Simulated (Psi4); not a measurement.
# GeH4S (SMILES [SH][GeH3]): HF/STO-3G

What is the vertical ionisation energy of GeH4S at HF/STO-3G? 

Program for the calculation: Psi4 1.11.

## (1) The structure to begin with

The species is GeH4S (6 atoms), meant as a singlet with charge 0. SMILES: `[SH][GeH3]`. Geometry: relaxed at PBE0-D4/def2-TZVP.

Bond lengths: S1–Ge2 2.224 Å, S1–H3 1.343 Å, Ge2–H4 1.536 Å, Ge2–H5 1.536 Å, Ge2–H6 1.533 Å. Angles: S1–Ge2–H4 110.4°, S1–Ge2–H5 110.4°, S1–Ge2–H6 104.8°, Ge2–S1–H3 94.6°, H4–Ge2–H5 109.8°, H4–Ge2–H6 110.6°, H5–Ge2–H6 110.6°.

## (2) Energy and gradient at HF/STO-3G

Contents of geh4s.in:

```
memory 1600 mb

molecule m {
  S
  Ge 1 r2
  H 1 r3 2 a3
  H 2 r4 1 a4 3 d4
  H 2 r5 4 a5 1 d5
  H 2 r6 4 a6 5 d6

  r2 = 2.224161
  r3 = 1.342915
  a3 = 94.57912
  r4 = 1.536357
  a4 = 110.40797
  d4 = 60.58601
  r5 = 1.536411
  a5 = 109.83317
  d5 = 122.02547
  r6 = 1.53261
  a6 = 110.6335
  d6 = 122.40453
  symmetry c1
  no_reorient
  no_com
}

set reference rhf
set puream true
set e_convergence 1e-09
set d_convergence 1e-08
set scf_type pk

E, wfn = gradient("hf/STO-3G", return_wfn=True)
oeprop(wfn, "DIPOLE", "MULLIKEN_CHARGES", "LOWDIN_CHARGES", title="HF")
```

On the command line:

```console
$ psi4 geh4s.in geh4s.out -n 1
```

geh4s.out:

```text
[...]
  Running in c1 symmetry.
[...]
  Nuclear repulsion =  176.863797472430264
[...]
  Multiplicity = 1
[...]
  Nalpha       = 26
  Nbeta        = 26
[...]
    Number of basis functions: 31
[...]
   @RHF iter   1: -2446.95815535359179   -3.40320e+00   1.98910e-02 ADIIS/DIIS
[...]
   @RHF iter   9: -2447.27639341429995   -3.18323e-12   1.84510e-09 DIIS
[...]
    Orbital Energies [Eh]
    ---------------------
    Doubly Occupied:
       1A   -400.555784     2A    -90.706597     3A    -50.399838
       4A    -45.463816     5A    -45.463365     6A    -45.463321
       7A     -8.615630     8A     -6.486286     9A     -6.247573
      10A     -6.245670    11A     -6.242377    12A     -4.528817
      13A     -4.526917    14A     -4.526679    15A     -0.877059
      16A     -0.671314    17A     -0.667692    18A     -0.667460
      19A     -0.664610    20A     -0.664542    21A     -0.639425
      22A     -0.462411    23A     -0.430654    24A     -0.405100
      25A     -0.326082    26A     -0.260934
[...]
  @RHF Final Energy: -2447.27639341429995
   => Energetics <=
    Nuclear Repulsion Energy =            176.8637974724302637
    One-Electron Energy =               -3783.8604745757456840
    Two-Electron Energy =                1159.7202836890151048
    Total Energy =                      -2447.2763934143004008
[...]
  -Total Gradient:
     Atom            X                  Y                   Z
    ------   -----------------  -----------------  -----------------
       1       -0.000009106671    -0.012552910700    -0.015698185924
       2        0.000028455539     0.005149554260    -0.016363863889
       3       -0.000008304598     0.010047051049     0.000341641826
       4       -0.032554922793     0.018166648134     0.012620759706
       5        0.032712645554     0.017877150938     0.012662326427
       6       -0.000168767032    -0.038687493682     0.006437321916
[...]
 Multipole Moments:
 ------------------------------------------------------------------------------------
     Multipole            Electronic (a.u.)      Nuclear  (a.u.)        Total (a.u.)
 ------------------------------------------------------------------------------------
 L = 1.  Multiply by 2.5417464519 to convert [e a0] to [Debye]
 Dipole X            :          0.0007151           -0.0005903            0.0001248
 Dipole Y            :         -0.9606674            1.2462071            0.2855398
 Dipole Z            :          4.8972534           -4.5375029            0.3597505
 Magnitude           :                                                    0.4592967
[...]
  Mulliken Charges: (a.u.)
   Center  Symbol    Alpha    Beta     Spin     Total
       1     S     8.02656  8.02656  0.00000 -0.05313
       2    GE    15.77020 15.77020  0.00000  0.45960
       3     H     0.52251  0.52251  0.00000 -0.04501
       4     H     0.56075  0.56075  0.00000 -0.12149
       5     H     0.56075  0.56075  0.00000 -0.12150
       6     H     0.55923  0.55923  0.00000 -0.11846
   Total alpha = 26.00000, Total beta = 26.00000, Total charge = -0.00000
  Lowdin Charges: (a.u.)
   Center  Symbol    Alpha    Beta     Spin     Total
[...]
```

Wall time 1.8 s (1 thread of Intel Xeon Platinum 8488C (Sapphire Rapids), shared host); peak memory 0.2 GiB.

## (3) The doublet cation: a single-point energy at UHF/STO-3G

Contents of geh4s_ase.py:

```python
import numpy as np
from ase.calculators.psi4 import Psi4
from ase import Atoms

mol = Atoms(['S', 'Ge', 'H', 'H', 'H', 'H'], positions=[
    [0.843400, -1.117400, 1.012200],
    [-0.180000, 0.501500, -0.118600],
    [0.574500, -2.069200, 0.103800],
    [-1.667600, 0.166300, -0.305900],
    [0.485600, 0.702400, -1.488700],
    [-0.013600, 1.752500, 0.751000],
])
calc = Psi4(atoms=mol, method='hf', basis='STO-3G', memory='1600MB', num_threads=1, charge=1, multiplicity=2, label='geh4s', reference='uhf')
calc.psi4.set_options({'puream': True, 'e_convergence': 1e-09, 'd_convergence': 1e-08, 'scf_type': 'pk', 'maxiter': 200})
mol.calc = calc

print(f'energy: {mol.get_potential_energy():.6f} eV')
```

On the command line:

```console
$ python geh4s_ase.py
```

geh4s.dat:

```text
[...]
  Running in c1 symmetry.
[...]
  Nuclear repulsion =  176.863776321841016
[...]
  Multiplicity = 2
[...]
  Nalpha       = 26
  Nbeta        = 25
[...]
    Number of basis functions: 31
[...]
   @UHF iter   1: -2446.68770332859913   -3.13275e+00   2.10228e-02 ADIIS/DIIS
[...]
   @UHF iter  13: -2447.06333747815916   -4.54747e-13   5.25902e-09 DIIS
[...]
   @S^2 Observed:                7.571323846E-01
[...]
    Orbital Energies [Eh]
    ---------------------
    Alpha Occupied:
       1A   -400.817239     2A    -91.219270     3A    -50.660652
       4A    -45.724962     5A    -45.723978     6A    -45.723942
       7A     -9.104148     8A     -6.751541     9A     -6.745571
      10A     -6.731453    11A     -6.728685    12A     -4.789872
      13A     -4.784685    14A     -4.784469    15A     -1.286610
      16A     -0.928431    17A     -0.927515    18A     -0.927170
      19A     -0.921454    20A     -0.921315    21A     -0.897057
      22A     -0.796896    23A     -0.736968    24A     -0.679105
      25A     -0.636373    26A     -0.633740
    Alpha Virtual:
[...]
  @UHF Final Energy: -2447.06333747815916
   => Energetics <=
    Nuclear Repulsion Energy =            176.8637763218410157
    One-Electron Energy =               -3767.6796989604986265
    Two-Electron Energy =                1143.7525851604982563
    Total Energy =                      -2447.0633374781591556
  UHF NO Occupations:
  HONO-2 :   24  A 1.9984777
  HONO-1 :   25  A 1.9982456
[...]
 Multipole Moments:
 ------------------------------------------------------------------------------------
     Multipole            Electronic (a.u.)      Nuclear  (a.u.)        Total (a.u.)
 ------------------------------------------------------------------------------------
 L = 1.  Multiply by 2.5417464519 to convert [e a0] to [Debye]
 Dipole X            :         -1.3524596            1.7910691            0.4386095
 Dipole Y            :          2.7867599           -4.1162732           -1.3295133
 Dipole Z            :         -1.2096811            1.4107932            0.2011121
 Magnitude           :                                                    1.4143656
[...]
```

On the terminal:

```text
energy: -66587.985102 eV
```

Wall time 1.7 s (1 thread of Intel Xeon Platinum 8488C (Sapphire Rapids), shared host); peak memory 0.23 GiB.

## (4) What came out

At HF/STO-3G:

| quantity | value |
| --- | --- |
| singlet GeH4S: total energy | -2447.27639 Eh |
| singlet GeH4S: dipole moment | 1.17 D |
| singlet GeH4S: HOMO energy | -7.10 eV |
| singlet GeH4S: LUMO energy | 10.20 eV |
| singlet GeH4S: HOMO–LUMO gap | 17.30 eV |
| singlet GeH4S: largest force on an atom | 2.025 eV/Å |
| doublet cation: total energy | -2447.06334 Eh |
| doublet cation: HOMO energy (highest over α and β) | -17.20 eV |
| doublet cation: LUMO energy (lowest over α and β) | -4.51 eV |
| doublet cation: ⟨S²⟩ | 0.757 |
| vertical ionisation energy (to the doublet cation) | 5.798 eV |

**Reading.** Removing an electron at fixed nuclei costs 5.80 eV (559 kJ/mol). The largest force (singlet GeH4S) is 2.02 eV/Å: the shape isn't a stationary point for this species at this level. −ε(HOMO) before ionisation, 7.10 eV, is 1.30 eV above this ionisation energy. In a minimal basis such a difference can be off by several eV, whatever the method. Mulliken charges (singlet GeH4S) run from -0.12 on H5 to +0.46 on Ge2.
